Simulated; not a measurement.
# HfGeS: one candidate structure

Where does HfGeS go from the start given, KZnP type (P6_3/mmc, No. 194)?

Program: an electronic-structure code. Level of theory: DFT PBE, scalar-relativistic, plane waves, PAW. These are calculated values, not measurements.

### 1 The structure to begin with

The structure is hexagonal, space group P6_3/mmc (No. 194). The conventional cell has a = 3.670 Å, b = 3.670 Å, c = 9.099 Å, α = 90.00°, β = 90.00°, γ = 120.00°. Hf (site symmetry -3m) is surrounded by 6 Ge at 3.11 Å and 6 S at 3.11 Å. S (site symmetry -6m2) has 3 Ge at 2.12 Å and 6 Hf at 3.11 Å in its first shell of neighbours.

Coordinates:

```xyz
6
Lattice="3.6700 0.0000 0.0000 -1.8350 3.1783 0.0000 0.0000 0.0000 9.0987" Properties=species:S:1:pos:R:3 pbc="T T T"
Hf    0.0000    0.0000    0.0000
Hf    0.0000    0.0000    4.5493
Ge    0.0000    2.1189    6.8240
Ge    1.8350    1.0594    2.2747
S     0.0000    2.1189    2.2747
S     1.8350    1.0594    6.8240
```

### 2 A first look at the start

Contents of input.yaml:

```yaml
crystal:
  lattice:
    - [3.6699699997, 0.0, 0.0]
    - [-1.8349849999, 3.1782872509, 0.0]
    - [0.0, 0.0, 9.0986579874]
  atoms:
    - { symbol: Hf, position: [0.0, 0.0, 0.0] }
    - { symbol: Hf, position: [0.0, 0.0, 0.5] }
    - { symbol: Ge, position: [0.3333333333, 0.6666666667, 0.75] }
    - { symbol: Ge, position: [0.6666666667, 0.3333333333, 0.25] }
    - { symbol: S, position: [0.3333333333, 0.6666666667, 0.25] }
    - { symbol: S, position: [0.6666666667, 0.3333333333, 0.75] }
basis:
  ecutwfc: 420
kpoints:
  mp_grid: { grid: [6, 6, 2] }
hamiltonian:
  xc: pbe
scf:
  occupations: { method: gaussian, width: 0.1 }
  lower_state_search: "off"
output:
  forces: true
  stress: true
  eigenvalues: true
```

The run is started by

```console
> dft run input.yaml --threads 1 --pin off --max-ram 2560MiB --backend cpu --events-out ev --progress --plain --runs-dir out
```

The program printed, cut to the lines that bear on the results:

```text
Warning: RAYON_NUM_THREADS=1 ignored (pool sized by the plan → 1); use --threads N
[...]
Pseudopotentials: kind: paw
Pseudopotential: Hf, paw, valence charge 26, recommended cutoff 420 eV (normal), Hf.paw
Pseudopotential: Ge, paw, valence charge 14, recommended cutoff 420 eV (normal), Ge.paw
Pseudopotential: S, paw, valence charge 6, recommended cutoff 420 eV (normal), S.paw
Functional definition: PBE
[...]
Crystal: 6 atoms, lattice volume = 106.129 Å³
Basis set: ecut = 420 eV, 2095 PW (Γ), exchange–correlation on 50×50×128 points (8 copies of the dense FFT grid, shifted against one another)
Bands: 56, of which v1, the nominal top of the filled ones, is band 46 counted from 1 (45 counted from 0)
Symmetry: 24 space group operations
[...]
SCF converged after 8 iterations
Free energy (F): -41830.207253 eV
[...]
E sigma→0 (E₀):  -41830.193074 eV
Entropy (-TS):   -0.028359 eV (-4.727 meV/atom)
Fermi energy:    16.452974 eV
[...]
--- Forces (eV/Å), atoms counted from 1 ---
  atom   1  Hf     0.00000000     0.00000000    -0.00000000
  atom   2  Hf     0.00000000     0.00000000     0.00000000
  atom   3  Ge     0.00000000    -0.00000000     0.00000000
  atom   4  Ge    -0.00000000     0.00000000     0.00000000
  atom   5  S      0.00000000    -0.00000000     0.00000000
  atom   6  S      0.00000000     0.00000000     0.00000000
[...]
--- Stress (GPa, compression-positive) ---
       38.522619      -0.000000       0.000000
       -0.000000      38.522619       0.000000
        0.000000       0.000000      -9.524741
  P = ⅓ Tr σ = 22.5068 GPa (225.068 kbar)
--- Band table (eV; the first three rows and the last of 14) ---
[...]
```

Run time: 6.1 s. Hardware: 1 thread of Arm Neoverse V1, shared host; peak memory 0.41 GiB.

The probe gives pressure 22.5 GPa, largest force 0.00 eV/Å, gap on this mesh none (metal). With stress or forces this large, a rough relaxation on a coarse mesh goes ahead of the careful one.

[end of part 1 of 4]
